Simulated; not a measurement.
# Tl2B3: a trial structure relaxed, part 3 of 3

Where does Tl2B3 go from the start given, corundum type (R-3c, No. 167)?

DFT PBE, scalar-relativistic, plane waves, PAW. Earlier steps stand in the parts before.

## (5) Changed: mp_grid.shift [0.5, 0.5, 0.5], eigensolver.kind davidson

input.yaml reads:

```yaml
crystal:
  lattice:
    - [3.2554380966, 1.8795280614, 4.5898900808]
    - [-3.2554380966, 1.8795280614, 4.5898900808]
    - [0.0, -3.7590561228, 4.5898900808]
  atoms:
    - { symbol: Tl, position: [0.868765734, 0.868765734, 0.868765734] }
    - { symbol: Tl, position: [0.631234266, 0.631234266, 0.631234266] }
    - { symbol: Tl, position: [0.131234266, 0.131234266, 0.131234266] }
    - { symbol: Tl, position: [0.368765734, 0.368765734, 0.368765734] }
    - { symbol: B, position: [0.0524864748, 0.4475135252, 0.75] }
    - { symbol: B, position: [0.75, 0.0524864748, 0.4475135252] }
    - { symbol: B, position: [0.4475135252, 0.75, 0.0524864748] }
    - { symbol: B, position: [0.9475135252, 0.5524864748, 0.25] }
    - { symbol: B, position: [0.25, 0.9475135252, 0.5524864748] }
    - { symbol: B, position: [0.5524864748, 0.25, 0.9475135252] }
basis:
  ecutwfc: 420
kpoints:
  mp_grid: { grid: [6, 6, 6], shift: [0.5, 0.5, 0.5] }
hamiltonian:
  xc: pbe
scf:
  occupations: { method: gaussian, width: 0.1 }
  eigensolver: { kind: davidson }
output:
  forces: true
  eigenvalues: true
  stress: true
relax:
  adjacent_minimum: "off"
  f_tol: 0.01
  max_steps: 80
  cell: { stress_tol: 0.05 }
```

Started as:

```sh
dft run input.yaml --threads 1 --pin off --max-ram 2560MiB --backend cpu --events-out ev --progress --plain --runs-dir out
```

Output:

```text
Warning: RAYON_NUM_THREADS=1 ignored (pool sized by the plan → 1); use --threads N
Engine: dft, aarch64-unknown-linux-gnu
Pseudopotentials: kind: paw
Pseudopotential: Tl, paw, valence charge 13, recommended cutoff 420 eV (normal), Tl.paw
Pseudopotential: B, paw, valence charge 3, recommended cutoff 420 eV (normal), B.paw
Functional definition: PBE
  parameter kappa = 0.804
  parameter beta = 0.06672455060314922
  exchange = pbe_x(kappa = kappa, mu = beta*pi^2/3)
  correlation = pbe_c(beta = beta)
Crystal: 10 atoms, lattice volume = 168.505 Å³
Basis set: ecut = 420 eV, 3285 PW (Γ), exchange–correlation on 80×80×80 points (8 copies of the dense FFT grid, shifted against one another)
Bands: 45, of which v1, the nominal top of the filled ones, is band 35 counted from 1 (34 counted from 0)
Symmetry: 12 space group operations
Space group: R-3c (ITA 167), of the structure as read, at distance tolerance 5.5e-5 Å
k-points: 28 of 216
Non-local potential: Tl, projectors of the file, l = 0: 2, l = 1: 2, l = 2: 2, l = 3: 1
Non-local potential: B, projectors of the file, l = 0: 2, l = 1: 2, l = 2: 1
PAW form: soft (Blöchl's): semilocal exchange-correlation on the pseudo side does not see the compensation charge
PAW one-centre angular grid: Tl, 590 points (default); XC on 64 Gauss nodes
PAW one-centre angular grid: B, 110 points (default); XC on 64 Gauss nodes
Initial density: superposition of atomic densities (neutral atoms: chi_scale 0, normalization atom), corrected by the library's trained network
Initial wavefunctions: pseudopotential atomic-orbital guess
Functional: x = pbe(κ = 0.804, μ = 0.2195149727645171), c = pbe(β = 0.06672455060314922)
SCF iter   1: F=—  HF=-46692.618200 eV  |F-HF|=—  |Δ(HF+E_count)|=         —  Δρ=2.31e-3  dr2=7.50e-3  ethr=1.77e-3  ⟨swp⟩=7.1  Hψ=6006  notcnv=1
preconditioner: auto → Kerker (q_TF=auto, 2.357 Å⁻¹)  [metal: Δε(μ)=0.023 eV  Ē_g=10.543 eV  σ=0.100 eV  W_gap=0.13  n_scr=32 (ndim 8)  ℏωp=23.9 eV  f_vac=0.000  D(μ)=5.79/eV (n_scr^D=50)]
SCF iter   2: F=—  HF=-46692.621087 eV  |F-HF|=—  |Δ(HF+E_count)|=   2.89e-3  Δρ=1.38e-3  dr2=2.78e-3  ethr=1.07e-5  ⟨swp⟩=4.5  Hψ=3260  notcnv=0  defer=10
iter 3 solved again at ethr=2.00e-7 eV; its pass at ethr=3.97e-6 eV (dr2=1.40e-4 eV) is discarded
SCF iter   3: F=—  HF=-46692.621787 eV  |F-HF|=—  |Δ(HF+E_count)|=   7.00e-4  Δρ=2.49e-4  dr2=1.55e-4  ethr=2.00e-7  ⟨swp⟩=3.9  Hψ=5590  notcnv=0
SCF iter   4: F=—  HF=-46692.621800 eV  |F-HF|=—  |Δ(HF+E_count)|=   1.35e-5  Δρ=9.98e-5  dr2=2.93e-5  ethr=2.00e-7  ⟨swp⟩=2.3  Hψ=2267  notcnv=0
SCF iter   5: F=—  HF=-46692.621847 eV  |F-HF|=—  |Δ(HF+E_count)|=   4.62e-5  Δρ=3.56e-5  dr2=2.23e-6  ethr=4.19e-8  ⟨swp⟩=3.7  Hψ=3040  notcnv=0
SCF iter   6: F=—  HF=-46692.621847 eV  |F-HF|=—  |Δ(HF+E_count)|=   4.96e-7  Δρ=1.30e-5  dr2=3.84e-7  ethr=3.19e-9  ⟨swp⟩=3.4  Hψ=3251  notcnv=0  defer=2
SCF iter   7: F=-46692.621847 eV  HF=-46692.621847 eV  |F-HF|=3.88e-9  |Δ(HF+E_count)|=   2.65e-8  Δρ=2.65e-6  dr2=1.34e-8  ethr=5.48e-10  ⟨swp⟩=3.3  Hψ=2813  notcnv=0  defer=2
the search or the solves at the SCF's close seem to have found levels that the self-consistency loop had missed (the run counts 2). By its estimate they hold under 1e-12 electrons; where the run keeps them, the occupations were computed again with them
SCF 1 converged in 7 iterations: F = -46692.621847 eV  dr2 = 1.34e-8
  Residual-converged pass: ⟨swp⟩=3.1  Hψ=3151  notcnv=0  max |occ|·‖R‖ = 6.5e-6 eV (tolerance 6.7e-6 eV)  dr2=1.30e-8  dr2_onsite=1.43e-10  max |Δocc| = 3.0e-9
relax step   1: F+E_penalty+E_count = -46692.62184714 eV  Δ(F+E_penalty+E_count) = +0.000e0 eV  max|allowed force component| = 2.305e-3 eV/Å  Δτ_max = 0.0000 Å  P = +0.177 GPa  Ω = 168.505 Å³  (7 SCF iters, dr2 threshold 1.00e-7 eV, accepted)
Crystal: 10 atoms, lattice volume = 169.367 Å³
Initial density: handed on by an earlier stage of this run
Initial wavefunctions: those handed on with the density
iter 1 solved again at ethr=8.61e-7 eV; its pass at ethr=1.00e-1 eV (dr2=6.03e-4 eV) is discarded
SCF iter   1: F=—  HF=-46692.621828 eV  |F-HF|=—  |Δ(HF+E_count)|=         —  Δρ=3.88e-4  dr2=2.79e-4  ethr=8.61e-7  ⟨swp⟩=11.8  Hψ=8550  notcnv=3
preconditioner: auto → Kerker (q_TF=auto, 2.355 Å⁻¹)  [metal: Δε(μ)=0.025 eV  Ē_g=10.527 eV  σ=0.100 eV  W_gap=0.14  n_scr=32 (ndim 8)  ℏωp=23.9 eV  f_vac=0.000  D(μ)=5.66/eV (n_scr^D=50)]
SCF iter   2: F=—  HF=-46692.621769 eV  |F-HF|=—  |Δ(HF+E_count)|=   5.88e-5  Δρ=2.29e-4  dr2=9.34e-5  ethr=3.98e-7  ⟨swp⟩=2.0  Hψ=2254  notcnv=0
iter 3 solved again at ethr=7.17e-9 eV; its pass at ethr=1.33e-7 eV (dr2=5.02e-6 eV) is discarded
SCF iter   3: F=—  HF=-46692.621795 eV  |F-HF|=—  |Δ(HF+E_count)|=   2.64e-5  Δρ=4.87e-5  dr2=5.00e-6  ethr=7.17e-9  ⟨swp⟩=3.8  Hψ=5341  notcnv=0
SCF iter   4: F=—  HF=-46692.621794 eV  |F-HF|=—  |Δ(HF+E_count)|=   1.37e-6  Δρ=1.86e-5  dr2=6.41e-7  ethr=7.14e-9  ⟨swp⟩=3.8  Hψ=2657  notcnv=0
SCF iter   5: F=-46692.621794 eV  HF=-46692.621794 eV  |F-HF|=4.94e-9  |Δ(HF+E_count)|=   1.78e-7  Δρ=3.94e-6  dr2=4.97e-8  ethr=9.16e-10  ⟨swp⟩=3.9  Hψ=2644  notcnv=0
the search or the solves at the SCF's close seem to have found levels that the self-consistency loop had missed (the run counts 1). By its estimate they hold under 1e-12 electrons; where the run keeps them, the occupations were computed again with them
SCF 2 converged in 5 iterations: F = -46692.621794 eV  dr2 = 4.97e-8
  Residual-converged pass: ⟨swp⟩=3.5  Hψ=2735  notcnv=0  max |occ|·‖R‖ = 8.0e-6 eV (tolerance 8.0e-6 eV)  dr2=4.95e-8  dr2_onsite=4.49e-10  max |Δocc| = 4.3e-9
relax step   2: F+E_penalty+E_count = -46692.62179414 eV  Δ(F+E_penalty+E_count) = +5.300e-5 eV  max|allowed force component| = 4.786e-3 eV/Å  Δτ_max = 0.0041 Å  P = -0.079 GPa  Ω = 169.367 Å³  energy of the carried Pulay correction = -4.796e-4 eV  (5 SCF iters, dr2 threshold 1.44e-7 eV, accepted)
Crystal: 10 atoms, lattice volume = 169.143 Å³
iter 1 solved again at ethr=8.29e-7 eV; its pass at ethr=1.00e-1 eV (dr2=5.80e-4 eV) is discarded
SCF iter   1: F=—  HF=-46692.621955 eV  |F-HF|=—  |Δ(HF+E_count)|=         —  Δρ=8.75e-5  dr2=2.01e-5  ethr=8.29e-7  ⟨swp⟩=6.0  Hψ=6251  notcnv=0
preconditioner: auto → Kerker (q_TF=auto, 2.355 Å⁻¹)  [metal: Δε(μ)=0.027 eV  Ē_g=10.524 eV  σ=0.100 eV  W_gap=0.15  n_scr=32 (ndim 8)  ℏωp=23.9 eV  f_vac=0.000  D(μ)=5.67/eV (n_scr^D=50)]
SCF iter   2: F=—  HF=-46692.621985 eV  |F-HF|=—  |Δ(HF+E_count)|=   2.99e-5  Δρ=4.98e-5  dr2=6.32e-6  ethr=2.86e-8  ⟨swp⟩=2.9  Hψ=2324  notcnv=0
iter 3 solved again at ethr=3.46e-10 eV; its pass at ethr=9.02e-9 eV (dr2=2.42e-7 eV) is discarded
SCF iter   3: F=—  HF=-46692.621984 eV  |F-HF|=—  |Δ(HF+E_count)|=   1.04e-6  Δρ=1.17e-5  dr2=2.43e-7  ethr=3.46e-10  ⟨swp⟩=4.0  Hψ=5569  notcnv=0
SCF iter   4: F=-46692.621984 eV  HF=-46692.621984 eV  |F-HF|=2.42e-9  |Δ(HF+E_count)|=   8.21e-8  Δρ=3.25e-6  dr2=1.70e-8  ethr=3.46e-10  ⟨swp⟩=4.0  Hψ=2988  notcnv=0
SCF 3 converged in 4 iterations: F = -46692.621984 eV  dr2 = 1.70e-8
  Residual-converged pass: ⟨swp⟩=3.1  Hψ=3170  notcnv=0  max |occ|·‖R‖ = 2.9e-6 eV (tolerance 3.0e-6 eV)  dr2=1.77e-8  dr2_onsite=2.45e-10  max |Δocc| = 4.3e-10
relax step   3: F+E_penalty+E_count = -46692.62198431 eV  Δ(F+E_penalty+E_count) = -1.902e-4 eV  max|allowed force component| = 1.632e-4 eV/Å  Δτ_max = 0.0003 Å  P = -0.006 GPa  Ω = 169.143 Å³  energy of the carried Pulay correction = -3.522e-4 eV  (4 SCF iters, dr2 threshold 2.05e-8 eV, accepted)
Initial wavefunctions: pseudopotential atomic-orbital guess (no wavefunctions were taken with the density)
iter 1 solved again at ethr=2.71e-6 eV; its pass at ethr=1.00e-1 eV (dr2=1.90e-3 eV) is discarded
SCF iter   1: F=—  HF=-46692.622264 eV  |F-HF|=—  |Δ(HF+E_count)|=         —  Δρ=1.20e-5  dr2=2.60e-7  ethr=2.71e-6  ⟨swp⟩=13.6  Hψ=10795  notcnv=2
eigensolver tolerance schedule: the retry pair's looser diagonalisation over-reported the residual by 7289.63 of it (diagonalisation noise at 0.25 of the residual, at the tolerance the schedule requests for it); recorded, not acted on — ethr = c·dr2/N_el stays at c = 1.0e-1
preconditioner: auto → Kerker (q_TF=auto, 2.355 Å⁻¹)  [metal: Δε(μ)=0.027 eV  Ē_g=10.526 eV  σ=0.100 eV  W_gap=0.15  n_scr=32 (ndim 8)  ℏωp=23.9 eV  f_vac=0.000  D(μ)=5.67/eV (n_scr^D=50)]
SCF iter   2: F=—  HF=-46692.622303 eV  |F-HF|=—  |Δ(HF+E_count)|=   3.89e-5  Δρ=5.28e-6  dr2=3.28e-8  ethr=3.72e-10  ⟨swp⟩=6.2  Hψ=4842  notcnv=0
SCF iter   3: F=—  HF=-46692.622303 eV  |F-HF|=—  |Δ(HF+E_count)|=   1.65e-8  Δρ=3.68e-6  dr2=1.60e-8  ethr=4.69e-11  ⟨swp⟩=2.1  Hψ=2256  notcnv=0
iter 4 solved again at ethr=1.91e-12 eV; its pass at ethr=2.29e-11 eV (dr2=1.34e-9 eV) is discarded
SCF iter   4: F=—  HF=-46692.622303 eV  |F-HF|=—  |Δ(HF+E_count)|=   1.78e-8  Δρ=7.85e-7  dr2=1.46e-9  ethr=1.91e-12  ⟨swp⟩=3.9  Hψ=5278  notcnv=0
SCF iter   5: F=—  HF=-46692.622303 eV  |F-HF|=—  |Δ(HF+E_count)|=  1.89e-10  Δρ=4.23e-7  dr2=4.46e-10  ethr=1.91e-12  ⟨swp⟩=2.9  Hψ=2304  notcnv=0
SCF iter   6: F=-46692.622303 eV  HF=-46692.622303 eV  |F-HF|=2.91e-11  |Δ(HF+E_count)|=  8.73e-11  Δρ=1.48e-7  dr2=5.39e-11  ethr=1.00e-12  ⟨swp⟩=3.1  Hψ=2553  notcnv=0
SCF 4 converged in 6 iterations: F = -46692.622303 eV  dr2 = 5.39e-11
  Residual-converged pass: ⟨swp⟩=3.8  Hψ=2968  notcnv=0  max |occ|·‖R‖ = 2.0e-7 eV (tolerance 2.1e-7 eV)  dr2=4.41e-11  dr2_onsite=2.73e-12  max |Δocc| = 3.6e-12
relax step   4: F+E_penalty+E_count = -46692.62230260 eV  Δ(F+E_penalty+E_count) = -3.183e-4 eV  max|allowed force component| = 1.761e-4 eV/Å  Δτ_max = 0.0000 Å  P = -0.004 GPa  Ω = 169.143 Å³  stress off target by 7.79e-3 GPa  SCF on the basis re-selected at this cell (its energy is not comparable with the rows above)  (6 SCF iters)
basis re-selected at this cell: Δ(F+E_penalty+E_count) = -3.183e-4 eV, ΔP = +0.002 GPa vs the last step (what re-selecting the basis moved, of the pressure what is left beyond the Pulay correction that the steps carried, after the strain that the cell walked since its last selection, with what the two solves' SCF thresholds leave and, on support functions, any second-order correction that the steps lacked; it is no measure of the basis error at this ecutwfc). This SCF's stress stands 7.79e-3 GPa from its target on what of the cell is left free (relax.cell.stress_tol is 5.00e-2 GPa) and its largest allowed force component is 1.76e-4 eV/Å (relax.f_tol is 1.00e-2 eV/Å): within both
SCF converged after 6 iterations
Free energy (F): -46692.622303 eV
Harris-Foulkes:  -46692.622303 eV  (|F-HF|=2.91e-11)
Internal energy: -46692.593930 eV  (E = F + TS)
E sigma→0 (E₀):  -46692.608116 eV
Entropy (-TS):   -0.028373 eV (-2.837 meV/atom)
Fermi energy:    8.949763 eV
--- Per-component energies (eV) ---
  E_band       = 38.998904
  E_kinetic    = 1580.319760
  E_local      = -3930.393216  (includes V_loc(G=0)·N_el)
  E_nonlocal   = 1350.222465
  E_hartree    = 1468.582736
  E_xc         = -1093.806424
  E_vxc        = -771.059250  (∫ρ·V_xc dr)
  E_paw        = -41140.437776  (= ΣΔE_a)
  E_vpaw       = -1127.256805  (= ΣTr[D̂ρ^β])
  E_aug_tail   = 0.000128  (compensation charges beyond the density's cutoff)
  E_ewald      = -4927.081603
  E_smearing   = -0.028373  (= −TS)
  E_closure    = -0.000000  (closes the sum)
  Σ components = -46692.622303   (vs F -46692.622303, Δ=0.00e0)
--- Forces (eV/Å), atoms counted from 1 ---
  atom   1  Tl     0.00000000    -0.00000000    -0.00017607
  atom   2  Tl     0.00000000     0.00000000     0.00017607
  atom   3  Tl    -0.00000000     0.00000000     0.00017607
  atom   4  Tl    -0.00000000     0.00000000    -0.00017607
  atom   5  B     -0.00010206     0.00000000     0.00000000
  atom   6  B      0.00005103    -0.00008839    -0.00000000
  atom   7  B      0.00005103     0.00008839     0.00000000
  atom   8  B      0.00010206    -0.00000000    -0.00000000
  atom   9  B     -0.00005103     0.00008839     0.00000000
  atom  10  B     -0.00005103    -0.00008839    -0.00000000
  max |Σ_I F_I| component: 2.08e-17 eV/Å
--- Stress (GPa, compression-positive) ---
       -0.007786      -0.000000      -0.000000
        0.000000      -0.007786       0.000000
       -0.000000      -0.000000       0.002921
  P = ⅓ Tr σ = -0.0042 GPa (-0.042 kbar)
--- Band table (eV; the first three rows and the last of 28) ---
  k-point 0: bands = ["-2.9774", "-2.9774", "-2.7342", "-2.7091", "-2.7091", "-2.6793", "-2.6793", "-2.6246", "-2.4599", "-2.4599", "-2.4352", "-2.4352", "-2.3679", "-2.3584", "-2.3584", "-2.2926", "-2.2628", "-2.2628", "-2.2042", "-2.2042", "-2.0774", "1.7266", "2.2719", "3.0097", "3.0097", "3.8474", "4.1183", "4.1183", "4.2312", "5.6684", "5.6684", "6.8409", "6.9860", "7.8192", "7.8192", "10.1833", "10.1833", "11.0544", "11.0544", "11.6547", "11.6547", "12.0567", "12.4621", "12.4621", "13.0871"]
  k-point 1: bands = ["-2.9599", "-2.9475", "-2.7437", "-2.7389", "-2.7087", "-2.6894", "-2.6410", "-2.6286", "-2.4831", "-2.4740", "-2.4377", "-2.4318", "-2.3853", "-2.3418", "-2.3120", "-2.2774", "-2.2680", "-2.2208", "-2.1975", "-2.1952", "-1.9918", "1.0199", "2.1516", "2.8711", "3.1732", "3.6969", "3.7015", "4.3343", "4.3936", "6.1272", "6.3681", "6.7997", "7.5240", "8.4302", "8.5769", "9.1736", "9.6001", "10.5011", "11.1159", "11.2365", "11.6824", "12.0253", "12.3341", "12.3914", "13.4936"]
  k-point 2: bands = ["-2.9156", "-2.8918", "-2.8058", "-2.7854", "-2.6921", "-2.6904", "-2.6228", "-2.5840", "-2.5147", "-2.5146", "-2.4387", "-2.4382", "-2.4124", "-2.3320", "-2.2892", "-2.2748", "-2.2507", "-2.2375", "-2.1883", "-2.1841", "-1.5172", "-0.1168", "2.1086", "2.3457", "3.2883", "3.8683", "3.9033", "4.5443", "4.6257", "6.3042", "7.3507", "7.4933", "7.6209", "8.2267", "9.0638", "9.3169", "9.6163", "9.7979", "10.7383", "10.9145", "11.5472", "11.6830", "11.8473", "12.1088", "13.4482"]
  k-point 27: bands = ["-2.8919", "-2.8805", "-2.8252", "-2.7887", "-2.6354", "-2.6045", "-2.5889", "-2.5841", "-2.5658", "-2.5377", "-2.4621", "-2.4318", "-2.4304", "-2.3699", "-2.3433", "-2.3290", "-2.2510", "-2.2397", "-2.2110", "-2.1934", "-0.5484", "-0.2043", "1.1724", "1.7007", "2.5055", "3.2747", "3.8245", "4.3622", "6.4627", "6.6219", "7.1249", "8.4672", "8.4706", "8.6307", "9.3769", "9.6303", "10.2397", "10.4000", "10.7182", "10.8085", "10.9069", "11.0938", "11.2521", "11.6066", "13.5976"]
--- Relaxed structure (3 steps of the walk, 3 accepted, 1 SCFs on fresh bases) ---
  F+E_penalty+E_count = -46692.62230260 eV   max|allowed force component| = 1.761e-4 eV/Å   (the final SCF, on the basis selected at the relaxed cell)
  cell:  # Å, volume = 169.1428 Å³
    - [3.25588507881974, 1.8797861267070628, 4.606008524972182]
    - [-3.25588507881974, 1.8797861267070628, 4.606008524972182]
    - [-4.09605129539383e-35, -3.7595722534141256, 4.606008524972182]
  atoms:
    - { symbol: Tl, position: [0.8684762299742342, 0.8684762299742342, 0.8684762299742342] }
    - { symbol: Tl, position: [0.6315237700257653, 0.6315237700257653, 0.6315237700257653] }
    - { symbol: Tl, position: [0.13152377002576557, 0.13152377002576557, 0.13152377002576557] }
    - { symbol: Tl, position: [0.36847622997423435, 0.36847622997423435, 0.36847622997423435] }
    - { symbol: B, position: [0.052674536642768055, 0.4473254633572318, 0.7499999999999999] }
    - { symbol: B, position: [0.7499999999999999, 0.05267453664276811, 0.4473254633572318] }
    - { symbol: B, position: [0.4473254633572318, 0.75, 0.052674536642768055] }
    - { symbol: B, position: [0.9473254633572317, 0.552674536642768, 0.24999999999999983] }
    - { symbol: B, position: [0.2499999999999999, 0.9473254633572317, 0.5526745366427679] }
    - { symbol: B, position: [0.5526745366427679, 0.24999999999999978, 0.9473254633572317] }
```

It took 64 s on 1 thread of Arm Neoverse V1, shared host; peak memory 0.46 GiB.

| run | ending | energy change | pressure (GPa) | gap (eV) | force (eV/Å) | cycles | time |
| --- | --- | --- | --- | --- | --- | --- | --- |
| step 4 | converged | 0 | 0.0 | 0.00 | 0.00 | - | 55 s |
| variant | converged | +5.6 meV/atom | 0.0 | 0.00 | 0.00 | - | 64 s |

Changing the k-point mesh and solver moves the energy by +5.6 meV/atom, and the final volume goes from 168.60 to 169.14 Å³. Sampling errors of the energy have no fixed sign. Of the settings changed, the mesh is the one that moves energies this far.

## (6) Results

What follows sums up all 3 parts. Changes of volume or cell count from the first structure of part 1.

Formation energies count from the elements, computed with the same settings in runs not shown here.

```
                          quantity                                                                        value
               cell (conventional)  a = 6.526 Å, b = 6.526 Å, c = 13.713 Å, α = 90.00°, β = 90.00°, γ = 120.00°
                       space group                                                               R-3c (No. 167)
                            volume                                                                16.86 Å³/atom
                   gap on the mesh                                                                 none (metal)
formation energy from the elements                                                               +1.942 eV/atom
```

The space group stayed R-3c, and from the first guess the volume went from 15.80 to 16.86 Å³/atom. The formation energy of +1.94 eV/atom is positive, so the elements lie lower than this structure; another structure of the compound can lie lower. The runs treat Tl without spin-orbit coupling.
